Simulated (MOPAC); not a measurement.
# C3H7BS2 (SMILES C=C(BS)CS) at PM7- (COSMO thf)

What is the vertical ionisation energy of C3H7BS2 at PM7- (COSMO thf)? The job is set up through an ASE script.

Program for the calculation: MOPAC 23.2.5.

### Step 1. The structure to begin with

C3H7BS2 has 13 atoms, charge 0, and is taken as a singlet. As SMILES, `C=C(BS)CS`. The shape comes from a force field and isn't a relaxed structure. This is one conformer, not always the lowest.

Bond lengths: C1–C2 1.360 Å, C2–B3 1.551 Å, B3–S4 1.940 Å, C2–C5 1.513 Å, C5–S6 1.845 Å, C1–H7 1.043 Å, C1–H8 1.087 Å, B3–H9 1.227 Å, S4–H10 1.369 Å, C5–H11 1.096 Å, C5–H12 1.105 Å, S6–H13 1.368 Å. Some angles: C1–C2–B3 117.2°, C1–C2–C5 122.6°, B3–C2–C5 120.2°, C2–B3–S4 125.2°, C2–C5–S6 109.5°, C2–C1–H7 123.3°, C2–C1–H8 114.9°, C2–B3–H9 120.8°, S4–B3–H9 114.0°, B3–S4–H10 90.4°.

### Step 2. Energy and gradient at PM7- (COSMO thf)

The input, job.py:

```python
from ase.calculators.mopac import MOPAC
from ase import Atoms

atoms = Atoms(
    ['C', 'C', 'B', 'S', 'C', 'S', 'H', 'H', 'H', 'H', 'H', 'H', 'H'],
    positions=[
        [-0.653400, -1.635500, 0.687100],
        [-0.146100, -0.507200, 0.121500],
        [1.329400, -0.154200, 0.443900],
        [2.276400, 1.403000, -0.219900],
        [-0.965500, 0.392600, -0.777300],
        [-1.871800, 1.629200, 0.249600],
        [-0.109500, -2.245600, 1.334300],
        [-1.702700, -1.822300, 0.475500],
        [1.992300, -0.856600, 1.199900],
        [2.640600, 0.714400, -1.345400],
        [-1.713200, -0.195700, -1.320500],
        [-0.309800, 0.942400, -1.476600],
        [-0.746300, 2.300800, 0.642700],
    ],
)
mopac = MOPAC(label="job", method="PM7-", task="1SCF GRADIENTS EPS=7.43 AUX(PRECISION=6) THREADS=1")
atoms.calc = mopac
epot = atoms.get_potential_energy()
print(f"heat of formation: {epot:.6f} eV")
print("forces (eV/A):")
for sym, f in zip(atoms.get_chemical_symbols(), atoms.get_forces()):
    print(f"{sym:2s} {f[0]:10.5f} {f[1]:10.5f} {f[2]:10.5f}")
print("heat of formation (kcal/mol): %.4f" % (mopac.get_final_heat_of_formation() / 0.0433641153))
```

The run is started by

```
export ASE_MOPAC_COMMAND="mopac PREFIX.mop > /dev/null 2>&1"
python job.py
```

Output:

```text
heat of formation: 0.401674 eV
forces (eV/A):
C    -0.23344    2.45747   -1.36148
C    -0.05584   -0.33124    0.26192
B     0.74625    0.53574    0.15603
S    -0.44980   -1.27788    0.08419
C     0.63580   -0.62781    1.03337
S     0.71920    0.17065    0.09087
H     0.17554   -0.83438    0.51842
H    -0.03188   -0.72717    0.30371
H    -0.60180    0.41914   -0.51961
H     0.02600    0.36160    0.11720
H    -0.13192   -0.01696   -0.37520
H    -0.19998   -0.10200   -0.33941
H    -0.59814   -0.02715    0.03000
heat of formation (kcal/mol): 9.2628
```

The calculator wrote job.mop:

```
PM7- 1SCF GRADIENTS EPS=7.43 AUX(PRECISION=6) THREADS=1 DISP RELSCF=0.0001 
Title: ASE calculation

 C  -0.6534 1 -1.6355 1 0.6871 1
 C  -0.1461 1 -0.5072 1 0.1215 1
 B  1.3294 1 -0.1542 1 0.4439 1
 S  2.2764 1 1.403 1 -0.2199 1
 C  -0.9655 1 0.3926 1 -0.7773 1
 S  -1.8718 1 1.6292 1 0.2496 1
 H  -0.1095 1 -2.2456 1 1.3343 1
 H  -1.7027 1 -1.8223 1 0.4755 1
 H  1.9923 1 -0.8566 1 1.1999 1
 H  2.6406 1 0.7144 1 -1.3454 1
 H  -1.7132 1 -0.1957 1 -1.3205 1
 H  -0.3098 1 0.9424 1 -1.4766 1
 H  -0.7463 1 2.3008 1 0.6427 1
```

Run time: 0.3 s. Hardware: 1 thread of Arm Neoverse N1, shared host.

### Step 3. The doublet cation, same level

The input, calc.py:

```python
from ase.calculators.mopac import MOPAC
from ase import Atoms

atoms = Atoms(
    ['C', 'C', 'B', 'S', 'C', 'S', 'H', 'H', 'H', 'H', 'H', 'H', 'H'],
    positions=[
        [-0.653400, -1.635500, 0.687100],
        [-0.146100, -0.507200, 0.121500],
        [1.329400, -0.154200, 0.443900],
        [2.276400, 1.403000, -0.219900],
        [-0.965500, 0.392600, -0.777300],
        [-1.871800, 1.629200, 0.249600],
        [-0.109500, -2.245600, 1.334300],
        [-1.702700, -1.822300, 0.475500],
        [1.992300, -0.856600, 1.199900],
        [2.640600, 0.714400, -1.345400],
        [-1.713200, -0.195700, -1.320500],
        [-0.309800, 0.942400, -1.476600],
        [-0.746300, 2.300800, 0.642700],
    ],
)
calc = MOPAC(label="job", method="PM7-", task="1SCF GRADIENTS EPS=7.43 AUX(PRECISION=6) THREADS=1 UHF DOUBLET", charge=1)
atoms.calc = calc
energy = atoms.get_potential_energy()
print("E =", round(energy, 6), "eV")
print("dipole (e A):", atoms.get_dipole_moment().round(4))
print("heat of formation (kcal/mol): %.4f" % (calc.get_final_heat_of_formation() / 0.0433641153))
```

The run is started by

```
export ASE_MOPAC_COMMAND="mopac PREFIX.mop > /dev/null 2>&1"
python calc.py
```

Output:

```text
E = 7.064908 eV
dipole (e A): [ 2.1783 -0.2192 -0.346 ]
heat of formation (kcal/mol): 162.9206
```

The calculator wrote job.mop:

```
PM7- 1SCF GRADIENTS EPS=7.43 AUX(PRECISION=6) THREADS=1 UHF DOUBLET DISP RELSCF=0.0001 CHARGE=1 
Title: ASE calculation

 C  -0.6534 1 -1.6355 1 0.6871 1
 C  -0.1461 1 -0.5072 1 0.1215 1
 B  1.3294 1 -0.1542 1 0.4439 1
 S  2.2764 1 1.403 1 -0.2199 1
 C  -0.9655 1 0.3926 1 -0.7773 1
 S  -1.8718 1 1.6292 1 0.2496 1
 H  -0.1095 1 -2.2456 1 1.3343 1
 H  -1.7027 1 -1.8223 1 0.4755 1
 H  1.9923 1 -0.8566 1 1.1999 1
 H  2.6406 1 0.7144 1 -1.3454 1
 H  -1.7132 1 -0.1957 1 -1.3205 1
 H  -0.3098 1 0.9424 1 -1.4766 1
 H  -0.7463 1 2.3008 1 0.6427 1
```

Run time: 0.55 s. Hardware: 1 thread of Arm Neoverse N1, shared host.

### Step 4. Results

Level: PM7- (COSMO thf).

```
                                                  quantity           value
                             singlet C3H7BS2: total energy    -32.08278 Eh
                            singlet C3H7BS2: dipole moment          4.11 D
                              singlet C3H7BS2: HOMO energy        -9.20 eV
                              singlet C3H7BS2: LUMO energy        -1.42 eV
                            singlet C3H7BS2: HOMO–LUMO gap         7.79 eV
singlet C3H7BS2: heat of formation at this unrelaxed shape    9.3 kcal/mol
                 singlet C3H7BS2: largest force on an atom      2.819 eV/Å
                              doublet cation: total energy    -31.83791 Eh
                      doublet cation: HOMO energy (α spin)        -9.91 eV
 doublet cation: heat of formation at this unrelaxed shape  162.9 kcal/mol
                                      doublet cation: ⟨S²⟩           0.767
                  doublet cation: largest force on an atom      2.763 eV/Å
        vertical ionisation energy (to the doublet cation)        6.663 eV
```

What this shows: Removing an electron at fixed nuclei costs 6.66 eV (643 kJ/mol). The largest force (singlet C3H7BS2) is 2.82 eV/Å: the shape isn't a stationary point for this species at this level. The continuum is in equilibrium with both charges, so this lies below a true vertical value in solution, where the slow polarisation stays frozen.
